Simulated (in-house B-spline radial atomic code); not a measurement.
**Rg³⁺: binding energies from hole states**

How tightly is each shell of Rg³⁺ bound, and how much do the other electrons relax when one leaves?

Method: Dirac-Hartree-Fock, average of configuration, Fermi nucleus, basis-set limit. Code: in-house B-spline radial atomic code version 1.

## Step 1: The atom as given

| Quantity | Value |
| --- | --- |
| element | roentgenium (Z = 111) |
| charge | +3 |
| electrons | 108 |
| configuration | [Rn] 5f14 6d6 7s2 |
| Hamiltonian | Dirac-Coulomb |
| nucleus | Fermi, rms radius 6.052 fm |

Outer shells as boxes (Hund's rule):

[Rn] 5f14 6d6 7s2
```
[Rn] core
5f [↑↓][↑↓][↑↓][↑↓][↑↓][↑↓][↑↓]
6d [↑↓][↑ ][↑ ][↑ ][↑ ]
7s [↑↓]
```

The boxes draw the filling by Hund's rule, which heavy ions in jj coupling don't follow; these runs average over all states of the configuration.

The configuration is taken from the isoelectronic series, and need not be the lowest at this charge.

Settings of the run:

```ini
Z = 111
electrons = 108.0
configuration = [Rn] 5f14 6d6 7s2
hamiltonian = dirac
method = hf
spin_polarised = False
nucleus = fermi
rms_radius = 6.0522139476378785
mass_number = 282
atomic_mass = 282.169343
speed_of_light = 137.035999084
```

The reference is known from an earlier run: -46168.364061 hartree in all. Up to eight levels, counted from the top:

```csv
orbital,occupation,energy (eV),<r> (bohr)
6s1/2,2,-183.09,0.9585
6p1/2,2,-141.18,1.024
5f5/2,6,-119.77,0.7194
5f7/2,8,-113.70,0.7362
6p3/2,4,-97.437,1.246
6d3/2,2.4,-48.728,1.556
6d5/2,3.6,-45.479,1.645
7s1/2,2,-41.191,2.200
```

## Step 2: The 5f5/2 hole

In configurations, a minus sign after the shell means j = l − 1/2 and a plus sign j = l + 1/2; the count of electrons follows.

Settings: those of step 1 with these lines changed.

```diff
@@ -1,4 +1,4 @@
 Z = 111
-electrons = 108.0
-configuration = [Rn] 5f14 6d6 7s2
+electrons = 107.0
+configuration = 1s2 2s2 2p6 3s2 3p6 3d10 4s2 4p6 4d10 4f14 5s2 5p6 5d10 5f-5 5f+8 6s2 6p6 6d6 7s2
 hamiltonian = dirac
```

Main fields of the result record, rounded:

```text
{
  "status": "converged",
  "iterations": 10,
  "energy [hartree]": {"total": -46164.1790343, "kinetic": 65142.5077209, "nuclear": -126943.53948, "coulomb": 16296.4634651, "exact_exchange": -659.610740355},
  "breit [hartree]": {"gaunt": 85.58784, "retardation": -8.686104, "frequency_dependence": -2.45122},
  "qed [hartree]": {"uehling": -28.96695, "wichmann_kroll": 1.821099},
  "recoil [hartree]": 0.04386628,
  "orbitals [hartree, bohr; first row names the columns]": [
    ["name", "occ", "eps", "<r>"],
    ["1s1/2", 2.0, -6902.6834, 0.0099944],
    ["2s1/2", 2.0, -1406.2815, 0.040983],
    ["2p1/2", 2.0, -1367.2248, 0.031927],
    ["2p3/2", 4.0, -988.52173, 0.045101],
    ["3s1/2", 2.0, -381.2415, 0.10847],
    ["3p1/2", 2.0, -362.60127, 0.10045],
    ["3p3/2", 4.0, -270.62721, 0.12384],
    ["3d3/2", 4.0, -241.92321, 0.10574],
    ["3d5/2", 6.0, -226.1251, 0.11215],
    ["4s1/2", 2.0, -111.81181, 0.23297],
    ["4p1/2", 2.0, -102.74356, 0.22868],
    ["4p3/2", 4.0, -76.405859, 0.27067],
    ["4d3/2", 4.0, -62.345996, 0.26237],
    ["4d5/2", 6.0, -58.031858, 0.27376],
    ["4f5/2", 6.0, -39.585904, 0.25357],
    ["4f7/2", 8.0, -38.358274, 0.25857],
    ["5s1/2", 2.0, -31.044243, 0.46451],
    ["5p1/2", 2.0, -26.93571, 0.47291],
    ["5p3/2", 4.0, -19.540092, 0.55453],
    ["5d3/2", 4.0, -13.444219, 0.58827],
    ["5d5/2", 6.0, -12.433563, 0.61326],
    ["5f5/2", 5.0, -5.199464, 0.71015],
    ["5f7/2", 8.0, -4.9925165, 0.72594],
    ["6s1/2", 2.0, -7.4538381, 0.94888],
    ["6p1/2", 2.0, -5.8790489, 1.0111],
    ["6p3/2", 4.0, -4.2203777, 1.22],
    ["6d3/2", 2.4, -2.3496887, 1.4885],
    ["6d5/2", 3.6, -2.2191868, 1.5643],
    ["7s1/2", 2.0, -1.9598049, 2.0894]
  ],
  "sum_r [bohr^k]": {"-1": 1144.446, "1": 52.30971, "2": 53.61934},
  "energy_minus_base [hartree]": 4.18502635
}
```

Wall time 1.6 s (1 thread, shared host).

energy_minus_base is the energy less that of the reference run.

Radial density 4πr²n(r) and radial functions P(r) = rR(r):

```csv
r (bohr),4πr²n,5f7/2,6d5/2
0.00137,93.92,0.0000,0.0000
0.00216,136.1,0.0000,0.0001
0.00339,177.3,0.0000,0.0005
0.00533,199.6,0.0000,0.0017
0.00837,188.1,0.0002,0.0055
0.0131,167.1,0.0012,0.0168
0.0206,192.3,0.0060,0.0474
0.0324,224.3,0.0262,0.1139
0.0509,187.7,0.0982,0.2084
0.0800,221.4,0.2927,0.2239
0.126,180.4,0.6148,-0.0213
0.197,174.5,0.7062,-0.3203
0.310,108.2,-0.0095,-0.0060
0.487,72.59,-1.0978,0.4848
0.765,42.98,-1.2074,-0.0963
1.20,17.55,-0.5331,-0.8845
1.89,5.537,-0.0969,-0.7226
2.96,0.6761,-0.0061,-0.2124
4.66,0.008345,-0.0001,-0.0166
7.31,2.389e-06,0.0000,-0.0002
```

On the record's full grid the radial density has clear maxima near r = 0.0053, 0.032, 0.10, 0.20 bohr.

## Step 3: The 5f7/2 hole

Settings of the run:

```ini
Z = 111
electrons = 107.0
configuration = 1s2 2s2 2p6 3s2 3p6 3d10 4s2 4p6 4d10 4f14 5s2 5p6 5d10 5f-6 5f+7 6s2 6p6 6d6 7s2
hamiltonian = dirac
method = hf
spin_polarised = False
nucleus = fermi
rms_radius = 6.0522139476378785
mass_number = 282
atomic_mass = 282.169343
speed_of_light = 137.035999084
```

Main fields:

```text
{
  "status": "converged",
  "iterations": 10,
  "energy [hartree]": {"total": -46164.3934452, "kinetic": 65143.0788501, "nuclear": -126945.514865, "coulomb": 16297.6847544, "exact_exchange": -659.642184288},
  "breit [hartree]": {"gaunt": 85.59251, "retardation": -8.686064, "frequency_dependence": -2.451071},
  "qed [hartree]": {"uehling": -28.96689, "wichmann_kroll": 1.821096},
  "recoil [hartree]": 0.04386557,
  "orbitals [hartree, bohr; first row names the columns]": [
    ["name", "occ", "eps", "<r>"],
    ["1s1/2", 2.0, -6902.6651, 0.0099944],
    ["2s1/2", 2.0, -1406.2622, 0.040983],
    ["2p1/2", 2.0, -1367.206, 0.031927],
    ["2p3/2", 4.0, -988.50192, 0.045101],
    ["3s1/2", 2.0, -381.22372, 0.10847],
    ["3p1/2", 2.0, -362.59226, 0.10045],
    ["3p3/2", 4.0, -270.60429, 0.12384],
    ["3d3/2", 4.0, -241.92387, 0.10575],
    ["3d5/2", 6.0, -226.09427, 0.11215],
    ["4s1/2", 2.0, -111.79733, 0.23297],
    ["4p1/2", 2.0, -102.7337, 0.22868],
    ["4p3/2", 4.0, -76.390383, 0.27067],
    ["4d3/2", 4.0, -62.337715, 0.26239],
    ["4d5/2", 6.0, -58.014028, 0.27375],
    ["4f5/2", 6.0, -39.594435, 0.25329],
    ["4f7/2", 8.0, -38.327785, 0.25885],
    ["5s1/2", 2.0, -31.033711, 0.46454],
    ["5p1/2", 2.0, -26.958619, 0.47314],
    ["5p3/2", 4.0, -19.51174, 0.55452],
    ["5d3/2", 4.0, -13.516807, 0.58857],
    ["5d5/2", 6.0, -12.372902, 0.61331],
    ["5f5/2", 6.0, -5.2145198, 0.71037],
    ["5f7/2", 7.0, -4.9717136, 0.72633],
    ["6s1/2", 2.0, -7.4508496, 0.94908],
    ["6p1/2", 2.0, -5.8926373, 1.0104],
    ["6p3/2", 4.0, -4.2148049, 1.2208],
    ["6d3/2", 2.4, -2.3564604, 1.4861],
    ["6d5/2", 3.6, -2.2145704, 1.5666],
    ["7s1/2", 2.0, -1.9596935, 2.0896]
  ],
  "sum_r [bohr^k]": {"-1": 1144.463, "1": 52.30572, "2": 53.62161},
  "energy_minus_base [hartree]": 3.97061543
}
```

It took 1.6 s on 1 thread, shared host.

## Step 4: The 6s hole

Settings of the run:

```ini
Z = 111
electrons = 107.0
configuration = 1s2 2s2 2p6 3s2 3p6 3d10 4s2 4p6 4d10 4f14 5s2 5p6 5d10 5f14 6s1 6p6 6d6 7s2
hamiltonian = dirac
method = hf
spin_polarised = False
nucleus = fermi
rms_radius = 6.0522139476378785
mass_number = 282
atomic_mass = 282.169343
speed_of_light = 137.035999084
```

Main fields:

```text
{
  "status": "converged",
  "iterations": 10,
  "energy [hartree]": {"total": -46161.7507515, "kinetic": 65131.2261409, "nuclear": -126943.174153, "coulomb": 16309.9133759, "exact_exchange": -659.716115321},
  "breit [hartree]": {"gaunt": 85.56434, "retardation": -8.682758, "frequency_dependence": -2.451271},
  "qed [hartree]": {"uehling": -28.9558, "wichmann_kroll": 1.820464},
  "recoil [hartree]": 0.04386352,
  "orbitals [hartree, bohr; first row names the columns]": [
    ["name", "occ", "eps", "<r>"],
    ["1s1/2", 2.0, -6902.5994, 0.0099944],
    ["2s1/2", 2.0, -1406.1374, 0.040983],
    ["2p1/2", 2.0, -1367.0994, 0.031927],
    ["2p3/2", 4.0, -988.37749, 0.0451],
    ["3s1/2", 2.0, -381.05527, 0.10847],
    ["3p1/2", 2.0, -362.43029, 0.10045],
    ["3p3/2", 4.0, -270.44465, 0.12384],
    ["3d3/2", 4.0, -241.75939, 0.10575],
    ["3d5/2", 6.0, -225.94135, 0.11215],
    ["4s1/2", 2.0, -111.63126, 0.23301],
    ["4p1/2", 2.0, -102.57508, 0.2287],
    ["4p3/2", 4.0, -76.237648, 0.27069],
    ["4d3/2", 4.0, -62.18471, 0.26241],
    ["4d5/2", 6.0, -57.865799, 0.27379],
    ["4f5/2", 6.0, -39.436423, 0.25334],
    ["4f7/2", 8.0, -38.186788, 0.25864],
    ["5s1/2", 2.0, -30.883574, 0.46547],
    ["5p1/2", 2.0, -26.818988, 0.47349],
    ["5p3/2", 4.0, -19.410191, 0.55485],
    ["5d3/2", 4.0, -13.400659, 0.58944],
    ["5d5/2", 6.0, -12.317342, 0.61439],
    ["5f5/2", 6.0, -5.1241432, 0.71421],
    ["5f7/2", 8.0, -4.8988365, 0.73043],
    ["6s1/2", 1.0, -7.437794, 0.95931],
    ["6p1/2", 2.0, -5.7765548, 1.0166],
    ["6p3/2", 4.0, -4.1465655, 1.2309],
    ["6d3/2", 2.4, -2.3402491, 1.4958],
    ["6d5/2", 3.6, -2.2068538, 1.574],
    ["7s1/2", 2.0, -1.9496915, 2.093]
  ],
  "sum_r [bohr^k]": {"-1": 1144.442, "1": 52.27163, "2": 53.73123},
  "energy_minus_base [hartree]": 6.6133092
}
```

Run time: 1.6 s. Hardware: 1 thread, shared host.

## Step 5: The 6p1/2 hole

Settings of the run:

```ini
Z = 111
electrons = 107.0
configuration = 1s2 2s2 2p6 3s2 3p6 3d10 4s2 4p6 4d10 4f14 5s2 5p6 5d10 5f14 6s2 6p-1 6p+4 6d6 7s2
hamiltonian = dirac
method = hf
spin_polarised = False
nucleus = fermi
rms_radius = 6.0522139476378785
mass_number = 282
atomic_mass = 282.169343
speed_of_light = 137.035999084
```

Main fields:

```text
{
  "status": "converged",
  "iterations": 10,
  "energy [hartree]": {"total": -46163.2806565, "kinetic": 65133.8723327, "nuclear": -126950.123281, "coulomb": 16312.9377746, "exact_exchange": -659.967482765},
  "breit [hartree]": {"gaunt": 85.55624, "retardation": -8.682674, "frequency_dependence": -2.452035},
  "qed [hartree]": {"uehling": -28.96347, "wichmann_kroll": 1.820843},
  "recoil [hartree]": 0.043888,
  "orbitals [hartree, bohr; first row names the columns]": [
    ["name", "occ", "eps", "<r>"],
    ["1s1/2", 2.0, -6902.5845, 0.0099943],
    ["2s1/2", 2.0, -1406.1153, 0.040982],
    ["2p1/2", 2.0, -1367.0632, 0.031927],
    ["2p3/2", 4.0, -988.34939, 0.0451],
    ["3s1/2", 2.0, -381.03066, 0.10847],
    ["3p1/2", 2.0, -362.39148, 0.10045],
    ["3p3/2", 4.0, -270.41387, 0.12384],
    ["3d3/2", 4.0, -241.72595, 0.10575],
    ["3d5/2", 6.0, -225.90942, 0.11215],
    ["4s1/2", 2.0, -111.60763, 0.23298],
    ["4p1/2", 2.0, -102.53265, 0.22872],
    ["4p3/2", 4.0, -76.207009, 0.27069],
    ["4d3/2", 4.0, -62.148573, 0.26241],
    ["4d5/2", 6.0, -57.833502, 0.27379],
    ["4f5/2", 6.0, -39.401653, 0.25334],
    ["4f7/2", 8.0, -38.15346, 0.25864],
    ["5s1/2", 2.0, -30.869714, 0.46497],
    ["5p1/2", 2.0, -26.769087, 0.47417],
    ["5p3/2", 4.0, -19.388959, 0.55531],
    ["5d3/2", 4.0, -13.361681, 0.58909],
    ["5d5/2", 6.0, -12.29502, 0.61494],
    ["5f5/2", 6.0, -5.0885989, 0.71422],
    ["5f7/2", 8.0, -4.8785958, 0.73163],
    ["6s1/2", 2.0, -7.316156, 0.95293],
    ["6p1/2", 1.0, -5.8648045, 1.0142],
    ["6p3/2", 4.0, -4.1741427, 1.2279],
    ["6d3/2", 2.4, -2.3024988, 1.5088],
    ["6d5/2", 3.6, -2.2073651, 1.5738],
    ["7s1/2", 2.0, -1.9541427, 2.0961]
  ],
  "sum_r [bohr^k]": {"-1": 1144.505, "1": 52.23751, "2": 53.66098},
  "energy_minus_base [hartree]": 5.08340419
}
```

It took 1.6 s on 1 thread, shared host.

## Step 6: The 6p3/2 hole

Settings of the run:

```ini
Z = 111
electrons = 107.0
configuration = 1s2 2s2 2p6 3s2 3p6 3d10 4s2 4p6 4d10 4f14 5s2 5p6 5d10 5f14 6s2 6p-2 6p+3 6d6 7s2
hamiltonian = dirac
method = hf
spin_polarised = False
nucleus = fermi
rms_radius = 6.0522139476378785
mass_number = 282
atomic_mass = 282.169343
speed_of_light = 137.035999084
```

Main fields:

```text
{
  "status": "converged",
  "iterations": 10,
  "energy [hartree]": {"total": -46164.8492906, "kinetic": 65141.518507, "nuclear": -126967.038373, "coulomb": 16320.8853133, "exact_exchange": -660.214737869},
  "breit [hartree]": {"gaunt": 85.57293, "retardation": -8.68291, "frequency_dependence": -2.448802},
  "qed [hartree]": {"uehling": -28.96634, "wichmann_kroll": 1.821056},
  "recoil [hartree]": 0.04386132,
  "orbitals [hartree, bohr; first row names the columns]": [
    ["name", "occ", "eps", "<r>"],
    ["1s1/2", 2.0, -6902.4607, 0.0099944],
    ["2s1/2", 2.0, -1406.0225, 0.040982],
    ["2p1/2", 2.0, -1366.977, 0.031927],
    ["2p3/2", 4.0, -988.25643, 0.045101],
    ["3s1/2", 2.0, -380.94601, 0.10847],
    ["3p1/2", 2.0, -362.31565, 0.10045],
    ["3p3/2", 4.0, -270.32779, 0.12385],
    ["3d3/2", 4.0, -241.644, 0.10575],
    ["3d5/2", 6.0, -225.82533, 0.11215],
    ["4s1/2", 2.0, -111.52374, 0.23299],
    ["4p1/2", 2.0, -102.46149, 0.2287],
    ["4p3/2", 4.0, -76.121155, 0.27071],
    ["4d3/2", 4.0, -62.070089, 0.26242],
    ["4d5/2", 6.0, -57.750005, 0.2738],
    ["4f5/2", 6.0, -39.321101, 0.25335],
    ["4f7/2", 8.0, -38.07092, 0.25864],
    ["5s1/2", 2.0, -30.786048, 0.46505],
    ["5p1/2", 2.0, -26.710104, 0.47363],
    ["5p3/2", 4.0, -19.302031, 0.55627],
    ["5d3/2", 4.0, -13.298866, 0.59028],
    ["5d5/2", 6.0, -12.215431, 0.61523],
    ["5f5/2", 6.0, -5.0325465, 0.71698],
    ["5f7/2", 8.0, -4.8050631, 0.73295],
    ["6s1/2", 2.0, -7.2919686, 0.95251],
    ["6p1/2", 2.0, -5.7785667, 1.0172],
    ["6p3/2", 3.0, -4.1522133, 1.2305],
    ["6d3/2", 2.4, -2.3149023, 1.5055],
    ["6d5/2", 3.6, -2.1599118, 1.5921],
    ["7s1/2", 2.0, -1.9436889, 2.1065]
  ],
  "sum_r [bohr^k]": {"-1": 1144.657, "1": 52.15232, "2": 53.53083},
  "energy_minus_base [hartree]": 3.51477007
}
```

Wall time 1.6 s (1 thread, shared host).

## Step 7: The 6d hole

Settings of the run:

```ini
Z = 111
electrons = 107.0
configuration = 1s2 2s2 2p6 3s2 3p6 3d10 4s2 4p6 4d10 4f14 5s2 5p6 5d10 5f14 6s2 6p6 6d5 7s2
hamiltonian = dirac
method = hf
spin_polarised = False
nucleus = fermi
rms_radius = 6.0522139476378785
mass_number = 282
atomic_mass = 282.169343
speed_of_light = 137.035999084
```

Main fields:

```text
{
  "status": "converged",
  "iterations": 10,
  "energy [hartree]": {"total": -46166.6819863, "kinetic": 65143.5639625, "nuclear": -126980.512281, "coulomb": 16331.1390842, "exact_exchange": -660.872751921},
  "breit [hartree]": {"gaunt": 85.58003, "retardation": -8.6844, "frequency_dependence": -2.450656},
  "qed [hartree]": {"uehling": -28.96602, "wichmann_kroll": 1.821042},
  "recoil [hartree]": 0.04386109,
  "orbitals [hartree, bohr; first row names the columns]": [
    ["name", "occ", "eps", "<r>"],
    ["1s1/2", 2.0, -6902.3411, 0.0099944],
    ["2s1/2", 2.0, -1405.9169, 0.040983],
    ["2p1/2", 2.0, -1366.8665, 0.031927],
    ["2p3/2", 4.0, -988.15332, 0.045101],
    ["3s1/2", 2.0, -380.84749, 0.10847],
    ["3p1/2", 2.0, -362.21514, 0.10045],
    ["3p3/2", 4.0, -270.23049, 0.12384],
    ["3d3/2", 4.0, -241.54348, 0.10575],
    ["3d5/2", 6.0, -225.72569, 0.11215],
    ["4s1/2", 2.0, -111.42678, 0.23299],
    ["4p1/2", 2.0, -102.36134, 0.2287],
    ["4p3/2", 4.0, -76.025787, 0.2707],
    ["4d3/2", 4.0, -61.969179, 0.26243],
    ["4d5/2", 6.0, -57.650666, 0.27381],
    ["4f5/2", 6.0, -39.22118, 0.25335],
    ["4f7/2", 8.0, -37.971484, 0.25865],
    ["5s1/2", 2.0, -30.693434, 0.465],
    ["5p1/2", 2.0, -26.610129, 0.47366],
    ["5p3/2", 4.0, -19.212067, 0.55578],
    ["5d3/2", 4.0, -13.198941, 0.59058],
    ["5d5/2", 6.0, -12.119882, 0.61581],
    ["5f5/2", 6.0, -4.9385128, 0.71803],
    ["5f7/2", 8.0, -4.7158574, 0.73477],
    ["6s1/2", 2.0, -7.2581711, 0.95576],
    ["6p1/2", 2.0, -5.7050958, 1.0193],
    ["6p3/2", 4.0, -4.0779836, 1.2351],
    ["6d3/2", 2.0, -2.2760827, 1.5175],
    ["6d5/2", 3.0, -2.1500006, 1.5972],
    ["7s1/2", 2.0, -1.9250282, 2.1188]
  ],
  "sum_r [bohr^k]": {"-1": 1144.779, "1": 51.94183, "2": 52.86312},
  "energy_minus_base [hartree]": 1.68207439
}
```

Wall time 1.6 s (1 thread, shared host).

## Step 8: The 7s hole

Settings of the run:

```ini
Z = 111
electrons = 107.0
configuration = 1s2 2s2 2p6 3s2 3p6 3d10 4s2 4p6 4d10 4f14 5s2 5p6 5d10 5f14 6s2 6p6 6d6 7s1
hamiltonian = dirac
method = hf
spin_polarised = False
nucleus = fermi
rms_radius = 6.0522139476378785
mass_number = 282
atomic_mass = 282.169343
speed_of_light = 137.035999084
```

Main fields:

```text
{
  "status": "converged",
  "iterations": 9,
  "energy [hartree]": {"total": -46166.8640903, "kinetic": 65142.0139277, "nuclear": -126990.186836, "coulomb": 16342.2282016, "exact_exchange": -660.919383352},
  "breit [hartree]": {"gaunt": 85.57779, "retardation": -8.684259, "frequency_dependence": -2.450763},
  "qed [hartree]": {"uehling": -28.96365, "wichmann_kroll": 1.820906},
  "recoil [hartree]": 0.04386111,
  "orbitals [hartree, bohr; first row names the columns]": [
    ["name", "occ", "eps", "<r>"],
    ["1s1/2", 2.0, -6902.2354, 0.0099944],
    ["2s1/2", 2.0, -1405.8029, 0.040983],
    ["2p1/2", 2.0, -1366.7549, 0.031927],
    ["2p3/2", 4.0, -988.04044, 0.045101],
    ["3s1/2", 2.0, -380.73498, 0.10847],
    ["3p1/2", 2.0, -362.10379, 0.10045],
    ["3p3/2", 4.0, -270.11975, 0.12384],
    ["3d3/2", 4.0, -241.43263, 0.10575],
    ["3d5/2", 6.0, -225.61496, 0.11215],
    ["4s1/2", 2.0, -111.31586, 0.23299],
    ["4p1/2", 2.0, -102.25241, 0.2287],
    ["4p3/2", 4.0, -75.916676, 0.2707],
    ["4d3/2", 4.0, -61.861344, 0.26242],
    ["4d5/2", 6.0, -57.542745, 0.2738],
    ["4f5/2", 6.0, -39.112626, 0.25336],
    ["4f7/2", 8.0, -37.862922, 0.25865],
    ["5s1/2", 2.0, -30.583598, 0.46506],
    ["5p1/2", 2.0, -26.504059, 0.47365],
    ["5p3/2", 4.0, -19.104683, 0.55571],
    ["5d3/2", 4.0, -13.093371, 0.59052],
    ["5d5/2", 6.0, -12.013901, 0.61578],
    ["5f5/2", 6.0, -4.8335439, 0.71907],
    ["5f7/2", 8.0, -4.6107276, 0.73591],
    ["6s1/2", 2.0, -7.1517155, 0.95997],
    ["6p1/2", 2.0, -5.6169978, 1.0225],
    ["6p3/2", 4.0, -4.0025496, 1.2384],
    ["6d3/2", 2.4, -2.2008723, 1.5314],
    ["6d5/2", 3.6, -2.0763059, 1.6142],
    ["7s1/2", 1.0, -1.903661, 2.1373]
  ],
  "sum_r [bohr^k]": {"-1": 1144.866, "1": 51.54413, "2": 51.19753},
  "energy_minus_base [hartree]": 1.49997038
}
```

Wall time 1.6 s (1 thread, shared host).

## Step 9: Binding energies

| hole | ΔSCF (eV) | −ε of the parent (eV) | −ε less ΔSCF (eV) |
| --- | --- | --- | --- |
| 5f5/2 | 113.88 | 119.77 | 5.89 |
| 5f7/2 | 108.05 | 113.70 | 5.66 |
| 6s | 179.96 | 183.09 | 3.13 |
| 6p1/2 | 138.33 | 141.18 | 2.85 |
| 6p3/2 | 95.642 | 97.437 | 1.79 |
| 6d | 45.772 | - | - |
| 7s | 40.816 | 41.191 | 0.37 |

What this shows: Every ΔSCF value lies below −ε, since the other electrons relax into the hole: by 3.1 eV for 6s and 0.37 eV for 7s. A dash stands where an open shell is averaged over j, so that no single parent level belongs to the hole. Values are for the free ion, measured from the vacuum level.
